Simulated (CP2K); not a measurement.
# GeH2SOF2 (SMILES [OH][Ge]([F])([F])[SH]): MNDO

What is the vertical ionisation energy of GeH2SOF2 at MNDO? 

The results are computed with CP2K 2026.2.

1 further run of the same task is left out (set aside as unsound or not needed).

### Step 1. The molecule

GeH2SOF2: 7 atoms, total charge 0, spin state singlet. As SMILES, `[OH][Ge]([F])([F])[SH]`. Geometry: a GFN2-xTB relaxation, a rough one for these elements and not checked as a minimum. This is one conformer, not always the lowest.

Bond lengths: O1–Ge2 1.721 Å, Ge2–F3 1.743 Å, Ge2–F4 1.747 Å, Ge2–S5 2.177 Å, O1–H6 0.958 Å, S5–H7 1.332 Å. Angles: O1–Ge2–F3 107.3°, O1–Ge2–F4 106.4°, O1–Ge2–S5 111.8°, F3–Ge2–F4 98.2°, F3–Ge2–S5 116.0°, F4–Ge2–S5 116.0°, Ge2–O1–H6 116.4°, Ge2–S5–H7 91.3°.

### Step 2. The energy at MNDO

job.inp reads:

```
&GLOBAL
    PROJECT_NAME job
    RUN_TYPE ENERGY
    PRINT_LEVEL MEDIUM
&END GLOBAL

&FORCE_EVAL
    METHOD QS
    &DFT
        CHARGE 0
        MULTIPLICITY 1
        &QS
            METHOD MNDO
            EPS_DEFAULT 1.0E-10
            &SE
                &COULOMB
                    CUTOFF [angstrom] 50
                    RC_RANGE [angstrom] 0
                &END COULOMB
                &EXCHANGE
                    CUTOFF [angstrom] 50
                    RC_RANGE [angstrom] 0
                &END EXCHANGE
            &END SE
        &END QS
        &POISSON
            PERIODIC NONE
            POISSON_SOLVER ANALYTIC
        &END POISSON
        &SCF
            SCF_GUESS ATOMIC
            EPS_SCF 1.0E-06
            MAX_SCF 150
            ADDED_MOS 4
            &DIAGONALIZATION
                ALGORITHM STANDARD
            &END DIAGONALIZATION
            &MIXING
                METHOD DIRECT_P_MIXING
                ALPHA 0.4
            &END MIXING
        &END SCF
        &PRINT
            &MOMENTS
                PERIODIC F
                REFERENCE COM
                MAX_MOMENT 1
            &END MOMENTS
            &MO ON
                ENERGIES T
                OCCUPATION_NUMBERS T
                NDIGITS 6
                &EACH
                    QS_SCF 0
                &END EACH
                ADD_LAST NUMERIC
            &END MO
            &HIRSHFELD OFF
            &END HIRSHFELD
        &END PRINT
    &END DFT
    &SUBSYS
        &CELL
            ABC [angstrom] 10.8 11.8 10.6
            PERIODIC NONE
        &END CELL
        &COORD
            O     -1.071460     0.278610     0.843260
            Ge     0.252560    -0.331670    -0.070390
            F      1.287570    -1.196880     1.032550
            F     -0.357460    -1.702790    -0.965370
            S      1.208600     1.229020    -1.248710
            H     -1.532520    -0.351790     1.398840
            H      0.212700     2.075500    -0.990180
        &END COORD
        &TOPOLOGY
            &CENTER_COORDINATES
            &END CENTER_COORDINATES
        &END TOPOLOGY
    &END SUBSYS
&END FORCE_EVAL
```

The run is started by

```bash
$ OMP_NUM_THREADS=1 cp2k.psmp job.inp > job.out
```

What it wrote:

```text
CP2K| version string:                                       CP2K version 2026.2
[...]
 GLOBAL| Method name                                                        CP2K
[...]
 GLOBAL| Run type                                                         ENERGY
[...]
                             - Atoms:                                          7
[...]
                             - Spherical basis functions:                     22
[...]
 Number of electrons:                                                         32
[...]
     1 P_Mix/Diag. 0.40E+00    0.0     0.68586574       -54.7979463829 -5.48E+01
[...]
    16 DIIS/Diag.  0.18E-06    0.0     0.00000019       -59.5616601539 -6.84E-12
  *** SCF run converged in    16 steps ***
  Core-core repulsion energy [eV]:                           2209.12273459865446
  Core Hamiltonian energy [eV]:                             -2794.94146998536280
  Two-electron integral energy [eV]:                        -2069.87292438787881
  Electronic energy [eV]:                                   -3829.87793217930221
  Total energy [eV]:                                        -1620.75519758064797
  Atomic reference energy [eV]:                              1612.81014828356410
  Heat of formation [kcal/mol]:                              -183.21720385845828
[...]
 SE_DIPOLE| Moment [Debye]          1.60807664      -1.32680900      -0.76621108
 SE_DIPOLE| Derivative [a.u.]       0.00000000       0.00000000       0.00000000
 ENERGY| Total FORCE_EVAL ( QS ) energy [hartree]            -59.561660153867699
[...]
```

It took 1.1 s on 1 thread of Intel Xeon Platinum 8259CL at 2.50GHz (Skylake/Cascade Lake), shared host; peak memory 0.19 GiB.

### Step 3. The doublet cation

molecule.inp reads:

```
&GLOBAL
    PROJECT_NAME molecule
    RUN_TYPE ENERGY
    PRINT_LEVEL MEDIUM
&END GLOBAL

&FORCE_EVAL
    METHOD QUICKSTEP
    &DFT
        CHARGE 1
        MULTIPLICITY 2
        SPIN_POLARIZED T
        &QS
            METHOD MNDO
            EPS_DEFAULT 1.0E-10
            &SE
                &COULOMB
                    CUTOFF [angstrom] 50
                    RC_RANGE [angstrom] 0
                &END COULOMB
                &EXCHANGE
                    CUTOFF [angstrom] 50
                    RC_RANGE [angstrom] 0
                &END EXCHANGE
            &END SE
        &END QS
        # isolated system
        &POISSON
            PERIODIC NONE
            POISSON_SOLVER ANALYTIC
        &END POISSON
        # self-consistent field
        &SCF
            SCF_GUESS ATOMIC
            EPS_SCF 1.0E-06
            MAX_SCF 150
            &DIAGONALIZATION
                ALGORITHM STANDARD
            &END DIAGONALIZATION
            &MIXING
                METHOD DIRECT_P_MIXING
                ALPHA 0.4
            &END MIXING
        &END SCF
        # extra output
        &PRINT
            &MOMENTS
                PERIODIC F
                REFERENCE COM
                MAX_MOMENT 1
            &END MOMENTS
            &MO ON
                ENERGIES T
                OCCUPATION_NUMBERS T
                NDIGITS 6
                &EACH
                    QS_SCF 0
                &END EACH
                ADD_LAST NUMERIC
            &END MO
            &HIRSHFELD OFF
            &END HIRSHFELD
        &END PRINT
    &END DFT
    # structure
    &SUBSYS
        &CELL
            ABC [angstrom] 10.8 11.8 10.6
            PERIODIC NONE
        &END CELL
        &COORD
            O     -1.071460     0.278610     0.843260
            Ge     0.252560    -0.331670    -0.070390
            F      1.287570    -1.196880     1.032550
            F     -0.357460    -1.702790    -0.965370
            S      1.208600     1.229020    -1.248710
            H     -1.532520    -0.351790     1.398840
            H      0.212700     2.075500    -0.990180
        &END COORD
        &TOPOLOGY
            &CENTER_COORDINATES
            &END CENTER_COORDINATES
        &END TOPOLOGY
    &END SUBSYS
&END FORCE_EVAL
```

The run is started by

```bash
$ OMP_NUM_THREADS=1 cp2k.psmp -i molecule.inp -o molecule.out
```

What it wrote:

```text
CP2K| version string:                                       CP2K version 2026.2
[...]
 GLOBAL| Method name                                                        CP2K
[...]
 GLOBAL| Run type                                                         ENERGY
[...]
                             - Atoms:                                          7
[...]
                             - Spherical basis functions:                     22
[...]
 Number of electrons:                                                         16
[...]
     1 P_Mix/Diag. 0.40E+00    0.0     0.45394043       -54.1697713223 -5.42E+01
[...]
    17 DIIS/Diag.  0.30E-06    0.0     0.00000054       -59.1738125486 -2.51E-11
  *** SCF run converged in    17 steps ***
  Core-core repulsion energy [eV]:                           2209.12273459865446
  Core Hamiltonian energy [eV]:                             -2740.04320688190455
  Two-electron integral energy [eV]:                        -2158.56171046436748
  Electronic energy [eV]:                                   -3819.32406211408852
  Total energy [eV]:                                        -1610.20132751543383
  Atomic reference energy [eV]:                              1612.81014828356410
  Heat of formation [kcal/mol]:                                60.16084087485364
[...]
 SE_DIPOLE| Moment [Debye]         -1.21447304      -6.82676998       2.99889346
 SE_DIPOLE| Derivative [a.u.]       0.00000000       0.00000000       0.00000000
 ENERGY| Total FORCE_EVAL ( QS ) energy [hartree]            -59.173812548584252
[...]
```

Run time: 1.1 s. Hardware: 1 thread of Intel Xeon Platinum 8259CL at 2.50GHz (Skylake/Cascade Lake), shared host; peak memory 0.19 GiB.

### Step 4. Outcome

At MNDO:

| quantity | value |
| --- | --- |
| singlet GeH2SOF2: total energy | -59.56166 Eh |
| singlet GeH2SOF2: dipole moment | 2.22 D |
| singlet GeH2SOF2: HOMO energy | -10.94 eV |
| singlet GeH2SOF2: LUMO energy | -1.23 eV |
| singlet GeH2SOF2: HOMO–LUMO gap | 9.72 eV |
| singlet GeH2SOF2: heat of formation | -183.2 kcal/mol |
| doublet cation: total energy | -59.17381 Eh |
| doublet cation: HOMO energy (highest over α and β) | -17.93 eV |
| doublet cation: heat of formation | 60.2 kcal/mol |
| vertical ionisation energy (to the doublet cation) | 10.554 eV |

The vertical ionisation energy comes to 10.55 eV (243 kcal/mol).
